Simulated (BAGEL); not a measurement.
**UHF/def2-SVPD (density fitting with qzvpp-jkfit) run of CH3OZn (SMILES C[O][Zn])**

What is the vertical electron affinity of CH3OZn at UHF/def2-SVPD (density fitting with qzvpp-jkfit)? 

Program for the calculation: BAGEL 1.2.2.

6 further runs of the same task are left out: 5 that didn't finish, 1 set aside as unsound or not needed.

## 1. The molecule

CH3OZn: 6 atoms, total charge 0, spin state doublet. As SMILES, `C[O][Zn]`. Geometry: relaxed at PBE0-D4/def2-TZVP.

Bond lengths: C1–O2 1.397 Å, O2–Zn3 1.829 Å, C1–H4 1.099 Å, C1–H5 1.099 Å, C1–H6 1.097 Å. Angles: C1–O2–Zn3 125.4°, O2–C1–H4 113.1°, O2–C1–H5 113.1°, O2–C1–H6 108.4°, H4–C1–H5 107.7°, H4–C1–H6 107.1°, H5–C1–H6 107.1°.

## 2. The energy at UHF/def2-SVPD (density fitting with qzvpp-jkfit)

Contents of input.json:

```json
{ "bagel" : [

{
  "title" : "molecule",
  "basis" : "def2-svpd.json",
  "df_basis" : "qzvpp-jkfit",
  "angstrom" : true,
  "geometry" : [
    { "atom" : "C", "xyz" : [       0.394500,      -0.135200,       0.283000 ] },
    { "atom" : "O", "xyz" : [      -0.790500,       0.565500,       0.043700 ] },
    { "atom" : "Zn", "xyz" : [      -1.774400,       0.487500,      -1.495600 ] },
    { "atom" : "H", "xyz" : [       0.266400,      -1.226200,       0.243300 ] },
    { "atom" : "H", "xyz" : [       1.201600,       0.132000,      -0.413700 ] },
    { "atom" : "H", "xyz" : [       0.744500,       0.112300,       1.293100 ] }
  ]
},

{
  "title" : "uhf",
  "nopen" : 1
},

{
  "title" : "print",
  "file" : "orbitals.molden",
  "orbitals" : true
}

]}
```

The basis set def2-SVPD is read from a file made from the Basis Set Exchange's data (not shown).

Started as:

```bash
$ BAGEL_NUM_THREADS=1 BAGEL input.json > input.out
```

The program printed:

```text
* using 1 threads per process

  ===============================================================
  ===============================================================

  *** Geometry ***

  { "atom" : "C", "xyz" : [      0.745497,     -0.255491,      0.534792 ] },
  { "atom" : "O", "xyz" : [     -1.493829,      1.068640,      0.082581 ] },
  { "atom" : "Zn", "xyz" : [     -3.353130,      0.921241,     -2.826274 ] },
  { "atom" : "H", "xyz" : [      0.503423,     -2.317182,      0.459770 ] },
  { "atom" : "H", "xyz" : [      2.270695,      0.249444,     -0.781780 ] },
  { "atom" : "H", "xyz" : [      1.406901,      0.212216,      2.443605 ] },

  Number of auxiliary basis functions:      470

  Since a DF basis is specified, we compute 2- and 3-index integrals:
    o Being stored without compression. Storage requirement is 0.038 GB

  Number of basis functions:      101
  Number of electrons      :       47

    * METHOD: MOLECULE                             0.24

  *** Open-shell HF ***

  === Nuclear Repulsion ===
   150.6647637206

      * DIIS with orbital gradients will be used.

  === UHF iteration (def2-svpd.json) ===
      0      -1891.67442444          0.03977863           0.15
      1      -1891.75207167          0.04114451           0.15
      2      -1891.82303575          0.02942474           0.15
      3      -1891.93297800          0.00217849           0.15
      4      -1891.93444756          0.00078697           0.15
      5      -1891.93475184          0.00023752           0.15
      6      -1891.93481401          0.00011931           0.15
      7      -1891.93483008          0.00005868           0.15
      8      -1891.93483734          0.00002433           0.15
      9      -1891.93483959          0.00001325           0.15
     10      -1891.93484006          0.00000967           0.15
     11      -1891.93484044          0.00000296           0.15
     12      -1891.93484048          0.00000112           0.15
     13      -1891.93484049          0.00000048           0.15
     14      -1891.93484050          0.00000022           0.15
     15      -1891.93484050          0.00000009           0.15
     16      -1891.93484050          0.00000005           0.15
     17      -1891.93484050          0.00000004           0.15
     18      -1891.93484050          0.00000002           0.15
     19      -1891.93484050          0.00000002           0.15
     20      -1891.93484050          0.00000001           0.15
     21      -1891.93484050          0.00000001           0.15
    * SCF iteration converged.

    * S^2 (UHF) is 0.7538

    * Permanent dipole moment:
           (    0.251958,     0.227415,     0.815889) a.u.

    * METHOD: UHF                                  3.50

    * METHOD: PRINT                                0.03

  ===============================================================
```

Run time: 3.9 s. Hardware: 1 thread of Arm Neoverse V1, shared host; peak memory 0.13 GiB.

## 3. The singlet anion

Contents of input.json:

```json
{ "bagel": [

{
  "title": "molecule",
  "basis": "def2-svpd.json",
  "df_basis": "qzvpp-jkfit",
  "angstrom": true,
  "geometry": [
    { "atom": "C", "xyz": [       0.394500,      -0.135200,       0.283000 ] },
    { "atom": "O", "xyz": [      -0.790500,       0.565500,       0.043700 ] },
    { "atom": "Zn", "xyz": [      -1.774400,       0.487500,      -1.495600 ] },
    { "atom": "H", "xyz": [       0.266400,      -1.226200,       0.243300 ] },
    { "atom": "H", "xyz": [       1.201600,       0.132000,      -0.413700 ] },
    { "atom": "H", "xyz": [       0.744500,       0.112300,       1.293100 ] }
  ]
},

{ "title": "hf", "charge": -1 },

{ "title": "print", "file": "orbitals.molden", "orbitals": true }

]}
```

The basis set def2-SVPD is read from a file made from the Basis Set Exchange's data (not shown).

Started as:

```bash
$ BAGEL_NUM_THREADS=1 BAGEL input.json > input.out
```

The program printed:

```text
* using 1 threads per process

  ===============================================================
  ===============================================================

  *** Geometry ***

  { "atom" : "C", "xyz" : [      0.745497,     -0.255491,      0.534792 ] },
  { "atom" : "O", "xyz" : [     -1.493829,      1.068640,      0.082581 ] },
  { "atom" : "Zn", "xyz" : [     -3.353130,      0.921241,     -2.826274 ] },
  { "atom" : "H", "xyz" : [      0.503423,     -2.317182,      0.459770 ] },
  { "atom" : "H", "xyz" : [      2.270695,      0.249444,     -0.781780 ] },
  { "atom" : "H", "xyz" : [      1.406901,      0.212216,      2.443605 ] },

  Number of auxiliary basis functions:      470

  Since a DF basis is specified, we compute 2- and 3-index integrals:
    o Being stored without compression. Storage requirement is 0.038 GB

  Number of basis functions:      101
  Number of electrons      :       47

    * METHOD: MOLECULE                             0.24

  *** RHF ***

  === Nuclear Repulsion ===
   150.6647637206

      * DIIS with orbital gradients will be used.

  === RHF iteration (def2-svpd.json) ===
      0      -1891.62466847          0.02224823           0.08
      1      -1891.70434309          0.02404528           0.07
      2      -1891.94108710          0.00214114           0.07
      3      -1891.94534624          0.00074147           0.07
      4      -1891.94580155          0.00019379           0.08
      5      -1891.94585648          0.00005470           0.08
      6      -1891.94586129          0.00002775           0.08
      7      -1891.94586213          0.00001274           0.08
      8      -1891.94586227          0.00000487           0.07
      9      -1891.94586229          0.00000121           0.07
     10      -1891.94586229          0.00000051           0.07
     11      -1891.94586229          0.00000020           0.07
     12      -1891.94586229          0.00000008           0.07
     13      -1891.94586229          0.00000004           0.08
     14      -1891.94586229          0.00000002           0.08
     15      -1891.94586229          0.00000001           0.08
    * SCF iteration converged.

    * Permanent dipole moment:
           (   -1.163099,     0.316788,    -0.988149) a.u.

    * METHOD: HF                                   1.41

    * METHOD: PRINT                                0.03

  ===============================================================
```

Wall time 1.8 s (1 thread of Arm Neoverse V1, shared host); peak memory 0.13 GiB.

## 4. Results

At UHF/def2-SVPD (density fitting with qzvpp-jkfit):

| quantity | value |
| --- | --- |
| doublet CH3OZn: total energy | -1891.93484 Eh |
| doublet CH3OZn: dipole moment | 2.25 D |
| doublet CH3OZn: ⟨S²⟩ | 0.754 |
| singlet anion: total energy | -1891.94586 Eh |
| singlet anion: HOMO energy | -0.93 eV |
| singlet anion: LUMO energy | 5.88 eV |
| singlet anion: HOMO–LUMO gap (to an unbound level, set by the basis) | 6.81 eV |
| vertical electron affinity (to the singlet anion) | 0.300 eV |

**Reading.** At fixed nuclei the extra electron is bound by 0.30 eV (28.9 kJ/mol).
